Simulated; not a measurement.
# Ca2GePd3: one candidate structure, part 3 of 3

Where does Ca2GePd3 go from the start given, MAX phase (312) type (P6_3/mmc, No. 194)?

DFT PBE, scalar-relativistic, plane waves, PAW. The steps go on from the part before.

## Step 4: Full relaxation

The input, input.yaml:

```yaml
crystal:
  lattice:
    - [3.7150684853, 0.0, 0.0]
    - [-1.8575342426, 3.2173436851, 0.0]
    - [0.0, 0.0, 22.1725553807]
  atoms:
    - { symbol: Ca, position: [0.3333333333, 0.6666666667, 0.9129413619] }
    - { symbol: Ca, position: [0.6666666667, 0.3333333333, 0.4129413619] }
    - { symbol: Ca, position: [0.6666666667, 0.3333333333, 0.0870586381] }
    - { symbol: Ca, position: [0.3333333333, 0.6666666667, 0.5870586381] }
    - { symbol: Ge, position: [0.0, 0.0, 0.25] }
    - { symbol: Ge, position: [0.0, 0.0, 0.75] }
    - { symbol: Pd, position: [0.0, 0.0, 0.5] }
    - { symbol: Pd, position: [0.0, 0.0, 0.0] }
    - { symbol: Pd, position: [0.3333333333, 0.6666666667, 0.3125764244] }
    - { symbol: Pd, position: [0.6666666667, 0.3333333333, 0.8125764244] }
    - { symbol: Pd, position: [0.6666666667, 0.3333333333, 0.6874235756] }
    - { symbol: Pd, position: [0.3333333333, 0.6666666667, 0.1874235756] }
basis:
  ecutwfc: 420
kpoints:
  mp_grid: { grid: [12, 12, 2] }
hamiltonian:
  xc: pbe
scf:
  occupations: { method: gaussian, width: 0.1 }
output:
  forces: true
  stress: true
  eigenvalues: true
relax:
  adjacent_minimum: "off"
  f_tol: 0.01
  max_steps: 80
  cell: { stress_tol: 0.05 }
```

Command:

```console
$ dft run input.yaml --threads 1 --pin off --max-ram 2560MiB --backend cpu --events-out ev --progress --plain --runs-dir out
```

Output:

```text
Warning: RAYON_NUM_THREADS=1 ignored (pool sized by the plan → 1); use --threads N
[... 10 set-up lines as earlier in the session ...]
Crystal: 12 atoms, lattice volume = 265.021 Å³
Basis set: ecut = 420 eV, 5211 PW (Γ), exchange–correlation on 50×50×300 points (8 copies of the dense FFT grid, shifted against one another)
Bands: 106, of which v1, the nominal top of the filled ones, is band 88 counted from 1 (87 counted from 0)
[... 1 set-up line as earlier in the session ...]
Space group: P63/mmc (ITA 194), of the structure as read, at distance tolerance 6.4e-5 Å
k-points: 38 of 288
[... 10 set-up lines as earlier in the session ...]
SCF iter   1: F=—  HF=-57699.317105 eV  |F-HF|=—  |Δ(HF+E_count)|=         —  Δρ=3.89e-3  dr2=5.55e-2  ethr=1.77e-3  ⟨swp⟩=8.2  Hψ=16572  notcnv=0  defer=29
preconditioner: auto → Kerker (q_TF=auto, 2.548 Å⁻¹)  [metal: Δε(μ)=0.035 eV  Ē_g=12.820 eV  σ=0.100 eV  W_gap=0.19  n_scr=82 (ndim 8)  ℏωp=25.0 eV  f_vac=0.000  D(μ)=3.56/eV (n_scr^D=10)]
SCF iter   2: F=—  HF=-57699.317225 eV  |F-HF|=—  |Δ(HF+E_count)|=   1.19e-4  Δρ=2.00e-3  dr2=1.26e-2  ethr=3.15e-5  ⟨swp⟩=1.8  Hψ=5004  notcnv=0  defer=29
SCF iter   3: F=—  HF=-57699.316190 eV  |F-HF|=—  |Δ(HF+E_count)|=   1.03e-3  Δρ=8.04e-4  dr2=4.56e-3  ethr=7.14e-6  ⟨swp⟩=2.0  Hψ=4998  notcnv=0  defer=29
SCF iter   4: F=—  HF=-57699.315815 eV  |F-HF|=—  |Δ(HF+E_count)|=   3.75e-4  Δρ=3.81e-4  dr2=1.69e-3  ethr=2.59e-6  ⟨swp⟩=1.3  Hψ=3666  notcnv=0  defer=29
SCF iter   5: F=—  HF=-57699.315643 eV  |F-HF|=—  |Δ(HF+E_count)|=   1.72e-4  Δρ=1.19e-4  dr2=2.29e-4  ethr=9.58e-7  ⟨swp⟩=2.0  Hψ=4297  notcnv=0  defer=29
SCF iter   6: F=—  HF=-57699.315635 eV  |F-HF|=—  |Δ(HF+E_count)|=   7.80e-6  Δρ=6.55e-5  dr2=1.52e-5  ethr=1.30e-7  ⟨swp⟩=2.1  Hψ=5829  notcnv=0  defer=29
SCF iter   7: F=—  HF=-57699.315553 eV  |F-HF|=—  |Δ(HF+E_count)|=   8.25e-5  Δρ=2.40e-5  dr2=6.03e-6  ethr=8.66e-9  ⟨swp⟩=2.0  Hψ=5915  notcnv=0  defer=29
SCF iter   8: F=—  HF=-57699.315552 eV  |F-HF|=—  |Δ(HF+E_count)|=   3.87e-7  Δρ=8.37e-6  dr2=8.13e-7  ethr=3.42e-9  ⟨swp⟩=1.3  Hψ=3667  notcnv=0  defer=29
SCF iter   9: F=-57699.315552 eV  HF=-57699.315552 eV  |F-HF|=1.15e-8  |Δ(HF+E_count)|=   2.81e-8  Δρ=2.58e-6  dr2=3.51e-8  ethr=5.68e-11  ⟨swp⟩=8.4  Hψ=17255  notcnv=0
SCF 1 converged in 9 iterations: F = -57699.315552 eV  dr2 = 3.51e-8
relax step   1: F+E_penalty+E_count = -57699.31555245 eV  Δ(F+E_penalty+E_count) = +0.000e0 eV  max|allowed force component| = 9.100e-2 eV/Å  Δτ_max = 0.0000 Å  P = +0.213 GPa  Ω = 265.021 Å³  (9 SCF iters, dr2 threshold 1.00e-7 eV, accepted)
Crystal: 12 atoms, lattice volume = 265.906 Å³
Initial density: handed on by an earlier stage of this run
Initial wavefunctions: those handed on with the density
iter 1 solved again at ethr=2.21e-4 eV; its pass at ethr=3.10e-3 eV (dr2=3.88e-1 eV) is discarded
SCF iter   1: F=—  HF=-57699.346698 eV  |F-HF|=—  |Δ(HF+E_count)|=         —  Δρ=3.71e-3  dr2=3.73e-1  ethr=2.21e-4  ⟨swp⟩=1.0  Hψ=15659  notcnv=0
preconditioner: auto → Kerker (q_TF=auto, 2.547 Å⁻¹)  [metal: Δε(μ)=0.060 eV  Ē_g=12.817 eV  σ=0.100 eV  W_gap=0.31  n_scr=84 (ndim 8)  ℏωp=24.9 eV  f_vac=0.000  D(μ)=3.77/eV (n_scr^D=10)]
SCF iter   2: F=—  HF=-57699.333553 eV  |F-HF|=—  |Δ(HF+E_count)|=   1.31e-2  Δρ=1.95e-3  dr2=1.63e-1  ethr=2.12e-4  ⟨swp⟩=1.0  Hψ=4028  notcnv=0
SCF iter   3: F=—  HF=-57699.322083 eV  |F-HF|=—  |Δ(HF+E_count)|=   1.15e-2  Δρ=5.63e-4  dr2=1.17e-2  ethr=9.26e-5  ⟨swp⟩=1.0  Hψ=4029  notcnv=0
SCF iter   4: F=—  HF=-57699.321328 eV  |F-HF|=—  |Δ(HF+E_count)|=   7.55e-4  Δρ=2.79e-4  dr2=3.74e-4  ethr=6.63e-6  ⟨swp⟩=1.1  Hψ=4030  notcnv=0
SCF iter   5: F=—  HF=-57699.321246 eV  |F-HF|=—  |Δ(HF+E_count)|=   8.14e-5  Δρ=1.33e-4  dr2=6.53e-5  ethr=2.13e-7  ⟨swp⟩=2.0  Hψ=6166  notcnv=0
SCF iter   6: F=—  HF=-57699.321226 eV  |F-HF|=—  |Δ(HF+E_count)|=   2.00e-5  Δρ=5.51e-5  dr2=1.21e-5  ethr=3.71e-8  ⟨swp⟩=2.0  Hψ=6100  notcnv=0
SCF iter   7: F=—  HF=-57699.321227 eV  |F-HF|=—  |Δ(HF+E_count)|=   8.38e-7  Δρ=1.79e-5  dr2=1.51e-6  ethr=6.87e-9  ⟨swp⟩=2.4  Hψ=5804  notcnv=0
SCF iter   8: F=-57699.321227 eV  HF=-57699.321227 eV  |F-HF|=2.39e-8  |Δ(HF+E_count)|=   6.17e-8  Δρ=5.91e-6  dr2=1.48e-7  ethr=2.94e-10  ⟨swp⟩=5.8  Hψ=14120  notcnv=0
SCF 2 converged in 8 iterations: F = -57699.321227 eV  dr2 = 1.48e-7
relax step   2: F+E_penalty+E_count = -57699.32122723 eV  Δ(F+E_penalty+E_count) = -5.675e-3 eV  max|allowed force component| = 4.732e-3 eV/Å  Δτ_max = 0.0240 Å  P = -0.087 GPa  Ω = 265.906 Å³  energy of the carried Pulay correction = -1.748e-4 eV  (8 SCF iters, dr2 threshold 5.18e-7 eV, accepted)
Crystal: 12 atoms, lattice volume = 265.340 Å³
iter 1 solved again at ethr=1.65e-6 eV; its pass at ethr=3.10e-3 eV (dr2=2.90e-3 eV) is discarded
SCF iter   1: F=—  HF=-57699.322038 eV  |F-HF|=—  |Δ(HF+E_count)|=         —  Δρ=6.04e-4  dr2=3.04e-3  ethr=1.65e-6  ⟨swp⟩=2.0  Hψ=16888  notcnv=0
preconditioner: auto → Kerker (q_TF=auto, 2.548 Å⁻¹)  [metal: Δε(μ)=0.074 eV  Ē_g=12.790 eV  σ=0.100 eV  W_gap=0.39  n_scr=84 (ndim 8)  ℏωp=25.0 eV  f_vac=0.000  D(μ)=3.59/eV (n_scr^D=10)]
SCF iter   2: F=—  HF=-57699.321787 eV  |F-HF|=—  |Δ(HF+E_count)|=   2.51e-4  Δρ=2.46e-4  dr2=8.64e-4  ethr=1.65e-6  ⟨swp⟩=1.0  Hψ=4028  notcnv=0
SCF iter   3: F=—  HF=-57699.321707 eV  |F-HF|=—  |Δ(HF+E_count)|=   8.03e-5  Δρ=9.68e-5  dr2=1.87e-4  ethr=4.91e-7  ⟨swp⟩=1.0  Hψ=4028  notcnv=0
SCF iter   4: F=—  HF=-57699.321679 eV  |F-HF|=—  |Δ(HF+E_count)|=   2.81e-5  Δρ=4.51e-5  dr2=9.49e-6  ethr=1.06e-7  ⟨swp⟩=1.4  Hψ=4065  notcnv=0
SCF iter   5: F=—  HF=-57699.321641 eV  |F-HF|=—  |Δ(HF+E_count)|=   3.78e-5  Δρ=1.63e-5  dr2=1.12e-6  ethr=5.39e-9  ⟨swp⟩=2.0  Hψ=6297  notcnv=0
SCF iter   6: F=—  HF=-57699.321641 eV  |F-HF|=—  |Δ(HF+E_count)|=   4.09e-7  Δρ=8.79e-6  dr2=2.31e-7  ethr=6.37e-10  ⟨swp⟩=2.0  Hψ=5537  notcnv=0
SCF iter   7: F=-57699.321641 eV  HF=-57699.321641 eV  |F-HF|=1.82e-8  |Δ(HF+E_count)|=   1.10e-8  Δρ=2.55e-6  dr2=2.51e-8  ethr=1.88e-11  ⟨swp⟩=2.4  Hψ=14158  notcnv=0
SCF 3 converged in 7 iterations: F = -57699.321641 eV  dr2 = 2.51e-8
relax step   3: F+E_penalty+E_count = -57699.32164052 eV  Δ(F+E_penalty+E_count) = -4.133e-4 eV  max|allowed force component| = 6.720e-3 eV/Å  Δτ_max = 0.0014 Å  P = -0.007 GPa  Ω = 265.340 Å³  energy of the carried Pulay correction = -6.301e-5 eV  (7 SCF iters, dr2 threshold 3.32e-8 eV, accepted)
Initial wavefunctions: pseudopotential atomic-orbital guess (no wavefunctions were taken with the density)
iter 1 solved again at ethr=4.33e-6 eV; its pass at ethr=3.10e-3 eV (dr2=7.62e-3 eV) is discarded
SCF iter   1: F=—  HF=-57699.320783 eV  |F-HF|=—  |Δ(HF+E_count)|=         —  Δρ=2.08e-4  dr2=2.56e-6  ethr=4.33e-6  ⟨swp⟩=2.4  Hψ=23369  notcnv=0
eigensolver tolerance schedule: the retry pair's looser diagonalisation over-reported the residual by 2974.21 of it (diagonalisation noise at an unbounded share of the residual, at the tolerance the schedule requests for it); recorded, not acted on — ethr = c·dr2/N_el stays at c = 1.0e-1
preconditioner: auto → Kerker (q_TF=auto, 2.548 Å⁻¹)  [metal: Δε(μ)=0.067 eV  Ē_g=12.796 eV  σ=0.100 eV  W_gap=0.36  n_scr=84 (ndim 8)  ℏωp=25.0 eV  f_vac=0.000  D(μ)=3.57/eV (n_scr^D=10)]
SCF iter   2: F=—  HF=-57699.321474 eV  |F-HF|=—  |Δ(HF+E_count)|=   6.91e-4  Δρ=1.06e-4  dr2=6.40e-7  ethr=1.46e-9  ⟨swp⟩=2.5  Hψ=7567  notcnv=0
SCF iter   3: F=—  HF=-57699.321718 eV  |F-HF|=—  |Δ(HF+E_count)|=   2.44e-4  Δρ=6.46e-6  dr2=5.14e-8  ethr=3.64e-10  ⟨swp⟩=2.1  Hψ=5381  notcnv=0
SCF iter   4: F=—  HF=-57699.321719 eV  |F-HF|=—  |Δ(HF+E_count)|=   4.87e-7  Δρ=1.69e-6  dr2=7.00e-9  ethr=2.92e-11  ⟨swp⟩=2.1  Hψ=6176  notcnv=0
SCF iter   5: F=—  HF=-57699.321719 eV  |F-HF|=—  |Δ(HF+E_count)|=   4.01e-8  Δρ=4.43e-7  dr2=1.71e-9  ethr=3.97e-12  ⟨swp⟩=2.0  Hψ=4440  notcnv=0
SCF iter   6: F=—  HF=-57699.321719 eV  |F-HF|=—  |Δ(HF+E_count)|=  2.76e-10  Δρ=2.24e-7  dr2=8.97e-10  ethr=1.00e-12  ⟨swp⟩=2.0  Hψ=4828  notcnv=0
SCF iter   7: F=-57699.321719 eV  HF=-57699.321719 eV  |F-HF|=1.46e-11  |Δ(HF+E_count)|=    0.00e0  Δρ=1.14e-7  dr2=2.60e-11  ethr=1.00e-12  ⟨swp⟩=3.8  Hψ=13769  notcnv=0
SCF 4 converged in 7 iterations: F = -57699.321719 eV  dr2 = 2.60e-11
relax step   4: F+E_penalty+E_count = -57699.32171856 eV  Δ(F+E_penalty+E_count) = -7.804e-5 eV  max|allowed force component| = 6.701e-3 eV/Å  Δτ_max = 0.0000 Å  P = -0.008 GPa  Ω = 265.340 Å³  stress off target by 1.83e-2 GPa  SCF on the basis re-selected at this cell (its energy is not comparable with the rows above)  (7 SCF iters)
basis re-selected at this cell: Δ(F+E_penalty+E_count) = -7.804e-5 eV, ΔP = -0.000 GPa vs the last step (what re-selecting the basis moved, of the pressure what is left beyond the Pulay correction that the steps carried, after the strain that the cell walked since its last selection, with what the two solves' SCF thresholds leave and, on support functions, any second-order correction that the steps lacked; it is no measure of the basis error at this ecutwfc). This SCF's stress stands 1.83e-2 GPa from its target on what of the cell is left free (relax.cell.stress_tol is 5.00e-2 GPa) and its largest allowed force component is 6.70e-3 eV/Å (relax.f_tol is 1.00e-2 eV/Å): within both
SCF converged after 7 iterations
Free energy (F): -57699.321719 eV
Harris-Foulkes:  -57699.321719 eV  (|F-HF|=1.46e-11)
Internal energy: -57699.303855 eV  (E = F + TS)
E sigma→0 (E₀):  -57699.312787 eV
Entropy (-TS):   -0.017864 eV (-1.489 meV/atom)
Fermi energy:    11.278745 eV
--- Per-component energies (eV) ---
  E_band       = -2408.644580
  E_kinetic    = 4431.991509
  E_local      = -25619.652582  (includes V_loc(G=0)·N_el)
  E_nonlocal   = 2394.181680
  E_hartree    = 10669.819398
  E_xc         = -1712.456105
  E_vxc        = -2083.544574  (∫ρ·V_xc dr)
  E_paw        = -29980.003120  (= ΣΔE_a)
  E_vpaw       = -2871.261214  (= ΣTr[D̂ρ^β])
  E_aug_tail   = 0.001562  (compensation charges beyond the density's cutoff)
  E_ewald      = -17883.186196
  E_smearing   = -0.017864  (= −TS)
  E_closure    = -0.000000  (closes the sum)
  Σ components = -57699.321719   (vs F -57699.321719, Δ=0.00e0)
--- Forces (eV/Å), atoms counted from 1 ---
  atom   1  Ca    -0.00000000     0.00000000     0.00370295
  atom   2  Ca     0.00000000    -0.00000000     0.00370295
  atom   3  Ca     0.00000000    -0.00000000    -0.00370295
  atom   4  Ca    -0.00000000     0.00000000    -0.00370295
  atom   5  Ge    -0.00000000     0.00000000     0.00000000
  atom   6  Ge     0.00000000    -0.00000000     0.00000000
  atom   7  Pd    -0.00000000    -0.00000000     0.00000000
  atom   8  Pd    -0.00000000     0.00000000    -0.00000000
  atom   9  Pd    -0.00000000    -0.00000000    -0.00670110
  atom  10  Pd     0.00000000     0.00000000    -0.00670110
  atom  11  Pd     0.00000000     0.00000000     0.00670110
  atom  12  Pd    -0.00000000    -0.00000000     0.00670110
  max |Σ_I F_I| component: 1.79e-17 eV/Å
--- Stress (GPa, compression-positive) ---
       -0.018268       0.000000       0.000000
        0.000000      -0.018268       0.000000
        0.000000       0.000000       0.013870
  P = ⅓ Tr σ = -0.0076 GPa (-0.076 kbar)
--- Band table (eV; the first three rows and the last of 38) ---
  k-point 0: bands = ["-73.2173", "-73.2173", "-73.2093", "-73.2093", "-72.6544", "-72.6544", "-39.0784", "-39.0784", "-38.9779", "-38.9779", "-38.9352", "-38.9352", "-38.9352", "-38.9352", "-38.9253", "-38.9253", "-38.9253", "-38.9253", "-38.5382", "-38.5382", "-38.3530", "-38.3530", "-38.3530", "-38.3530", "-29.6385", "-29.6385", "-29.6358", "-29.6358", "-13.4096", "-13.4096", "-13.4096", "-13.4096", "-13.3887", "-13.3887", "-13.3887", "-13.3887", "-13.3691", "-13.3691", "-10.6520", "-10.6518", "-10.6221", "-10.6219", "-10.6100", "-10.6100", "-10.6100", "-10.6100", "-10.6052", "-10.6052", "-10.6052", "-10.6052", "1.1706", "1.1716", "6.1237", "6.2744", "6.8776", "7.1677", "7.3806", "7.3931", "7.3931", "7.3961", "7.3961", "7.4584", "8.1296", "8.1713", "8.2349", "8.2349", "8.2404", "8.2404", "8.3802", "8.3802", "8.3906", "8.3906", "8.4152", "8.6296", "8.7633", "8.7633", "8.7973", "8.7973", "8.9116", "8.9116", "8.9612", "8.9612", "8.9740", "8.9740", "9.0651", "9.0651", "9.9114", "10.7704", "11.5534", "12.6470", "13.5973", "14.0553", "14.2349", "14.2349", "14.3858", "14.3858", "14.8197", "14.8197", "14.9864", "14.9864", "15.1314", "15.3395", "15.4549", "15.4549", "15.5531", "15.5531"]
  k-point 1: bands = ["-73.2173", "-73.2173", "-73.2093", "-73.2093", "-72.6544", "-72.6544", "-39.0784", "-39.0784", "-38.9779", "-38.9779", "-38.9352", "-38.9352", "-38.9352", "-38.9352", "-38.9253", "-38.9253", "-38.9253", "-38.9253", "-38.5382", "-38.5382", "-38.3530", "-38.3530", "-38.3530", "-38.3530", "-29.6385", "-29.6385", "-29.6358", "-29.6358", "-13.4096", "-13.4096", "-13.4096", "-13.4096", "-13.3887", "-13.3887", "-13.3887", "-13.3887", "-13.3691", "-13.3691", "-10.6519", "-10.6519", "-10.6220", "-10.6220", "-10.6100", "-10.6100", "-10.6100", "-10.6100", "-10.6052", "-10.6052", "-10.6052", "-10.6052", "1.1711", "1.1711", "6.1888", "6.1888", "7.0211", "7.0211", "7.3946", "7.3946", "7.3946", "7.3946", "7.4316", "7.4316", "8.1459", "8.1459", "8.2376", "8.2376", "8.2376", "8.2376", "8.3854", "8.3854", "8.3854", "8.3854", "8.5127", "8.5127", "8.7802", "8.7802", "8.7802", "8.7802", "8.9216", "8.9216", "8.9216", "8.9216", "9.0344", "9.0344", "9.0344", "9.0344", "10.2653", "10.2653", "12.1412", "12.1412", "13.8701", "13.8701", "14.3000", "14.3000", "14.3000", "14.3000", "14.9130", "14.9130", "14.9130", "14.9130", "15.2306", "15.2306", "15.4964", "15.4964", "15.4964", "15.4964"]
  k-point 2: bands = ["-73.2173", "-73.2173", "-73.2093", "-73.2093", "-72.6544", "-72.6544", "-39.0783", "-39.0783", "-38.9779", "-38.9778", "-38.9358", "-38.9358", "-38.9354", "-38.9354", "-38.9259", "-38.9259", "-38.9255", "-38.9255", "-38.5381", "-38.5381", "-38.3536", "-38.3536", "-38.3532", "-38.3532", "-29.6371", "-29.6371", "-29.6346", "-29.6346", "-13.4095", "-13.4095", "-13.4088", "-13.4087", "-13.3889", "-13.3889", "-13.3887", "-13.3887", "-13.3687", "-13.3687", "-10.6494", "-10.6492", "-10.6249", "-10.6249", "-10.6192", "-10.6191", "-10.6190", "-10.6190", "-10.6131", "-10.6130", "-10.6085", "-10.6085", "1.2430", "1.2439", "6.2336", "6.3734", "6.9217", "7.2560", "7.2623", "7.3923", "7.3947", "7.3976", "7.4442", "7.4838", "8.1413", "8.1678", "8.1694", "8.2611", "8.2644", "8.2865", "8.3500", "8.3651", "8.4159", "8.4168", "8.4277", "8.6239", "8.7688", "8.7748", "8.8141", "8.8388", "8.8769", "8.9395", "8.9579", "8.9785", "8.9844", "9.0589", "9.0914", "9.0981", "9.8942", "10.8130", "11.5981", "12.6803", "13.5978", "14.0719", "14.1074", "14.2799", "14.2849", "14.4699", "14.5547", "14.8021", "14.8103", "15.0505", "15.0899", "15.1713", "15.1768", "15.2827", "15.4065", "15.4567"]
  k-point 37: bands = ["-73.2169", "-73.2169", "-73.2089", "-73.2089", "-72.6540", "-72.6540", "-39.0769", "-39.0769", "-38.9770", "-38.9770", "-38.9421", "-38.9421", "-38.9415", "-38.9415", "-38.9316", "-38.9316", "-38.9315", "-38.9315", "-38.5367", "-38.5367", "-38.3593", "-38.3593", "-38.3593", "-38.3593", "-29.6153", "-29.6153", "-29.6153", "-29.6153", "-13.4028", "-13.4028", "-13.4015", "-13.4015", "-13.3897", "-13.3897", "-13.3896", "-13.3896", "-13.3611", "-13.3611", "-10.7514", "-10.7514", "-10.7460", "-10.7460", "-10.7460", "-10.7460", "-10.7414", "-10.7414", "-10.6038", "-10.6038", "-10.6037", "-10.6037", "2.7372", "2.7372", "6.4294", "6.4294", "6.7947", "6.7947", "7.6157", "7.6157", "8.0382", "8.0382", "8.2062", "8.2062", "8.3674", "8.3674", "8.5042", "8.5042", "8.6003", "8.6003", "8.6130", "8.6130", "8.7128", "8.7128", "8.8653", "8.8653", "8.8734", "8.8734", "8.9336", "8.9336", "9.1562", "9.1562", "9.1923", "9.1923", "10.0330", "10.0330", "10.9724", "10.9724", "11.3685", "11.3685", "11.6011", "11.6011", "11.8957", "11.8957", "12.3363", "12.3363", "12.7895", "12.7895", "12.8383", "12.8383", "12.8475", "12.8475", "14.0460", "14.0460", "14.1779", "14.1779", "15.2036", "15.2036"]
--- Relaxed structure (3 steps of the walk, 3 accepted, 1 SCFs on fresh bases) ---
  F+E_penalty+E_count = -57699.32171856 eV   max|allowed force component| = 6.701e-3 eV/Å   (the final SCF, on the basis selected at the relaxed cell)
  cell:  # Å, volume = 265.3395 Å³
    - [3.705718528852969, -2.879475508989278e-11, 0.0]
    - [-1.8528592644015476, 3.2092463852757662, 0.0]
    - [0.0, 0.0, 22.31138149038974]
  atoms:
    - { symbol: Ca, position: [0.3333333333333333, 0.6666666666666666, 0.9118597219715554] }
    - { symbol: Ca, position: [0.6666666666666666, 0.33333333333333337, 0.41185972197155535] }
    - { symbol: Ca, position: [0.6666666666666666, 0.33333333333333337, 0.08814027802844461] }
    - { symbol: Ca, position: [0.3333333333333333, 0.6666666666666666, 0.5881402780284446] }
    - { symbol: Ge, position: [-4.404579081823109e-33, -8.894119859602988e-33, 0.24999999999999997] }
    - { symbol: Ge, position: [4.577416739540476e-33, 9.622842820685832e-33, 0.75] }
    - { symbol: Pd, position: [-4.023042134807847e-34, -3.452392579488534e-34, 0.49999999999999994] }
    - { symbol: Pd, position: [-3.3781308828215508e-34, -2.853783872148429e-34, 4.074865503283559e-21] }
    - { symbol: Pd, position: [0.3333333333333333, 0.6666666666666666, 0.31240826473014266] }
    - { symbol: Pd, position: [0.6666666666666666, 0.33333333333333337, 0.8124082647301426] }
    - { symbol: Pd, position: [0.6666666666666666, 0.33333333333333337, 0.6875917352698574] }
    - { symbol: Pd, position: [0.3333333333333333, 0.6666666666666666, 0.18759173526985734] }
```

It took 5.3 min on 1 thread of Arm Neoverse V1, shared host; peak memory 0.96 GiB.

Relaxation path:

| step | energy from step 1 (eV/cell) | largest force component (eV/Å) | pressure (GPa) | volume (Å³) |
| --- | --- | --- | --- | --- |
| 1 | 0.0000 | 0.0910 | 0.21 | 265.02 |
| 2 | -0.0057 | 0.0047 | -0.09 | 265.91 |
| 3 | -0.0061 | 0.0067 | -0.01 | 265.34 |
| 4 | -0.0062 | 0.0067 | -0.01 | 265.34 |

Step 1 is the start. Step 4 repeats the geometry before it on a plane-wave basis chosen anew for that cell, so its energy need not be comparable with the rows above.

|  | before | after | change |
| --- | --- | --- | --- |
| a (Å) | 3.715 | 3.706 | -0.3 % |
| b (Å) | 3.715 | 3.706 | -0.3 % |
| c (Å) | 22.173 | 22.311 | +0.6 % |
| volume (Å³/atom) | 22.09 | 22.11 | +0.1 % |
| shortest distance (Å) | 2.555 | 2.553 | -0.1 % |
| space group (0.01 Å) | P6_3/mmc | P6_3/mmc | same |

The run keeps the 24 symmetry operations of the start, so it could not have lowered the symmetry.

## Step 5: Results

What follows sums up all 3 parts. Changes of volume or cell count from the first structure of part 1.

Formation energies count from the elements, computed with the same settings in runs not shown here.

| quantity | value |
| --- | --- |
| cell | a = 3.706 Å, b = 3.706 Å, c = 22.311 Å, α = 90.00°, β = 90.00°, γ = 120.00° |
| space group | P6_3/mmc (No. 194) |
| volume | 22.11 Å³/atom |
| gap on the mesh | none (metal) |
| formation energy from the elements | -0.400 eV/atom |

In words: The space group stayed P6_3/mmc, and from the first guess the volume went from 18.61 to 22.11 Å³/atom. With -0.40 eV/atom it lies under the elements, which doesn't yet make it stable against other compounds of them.
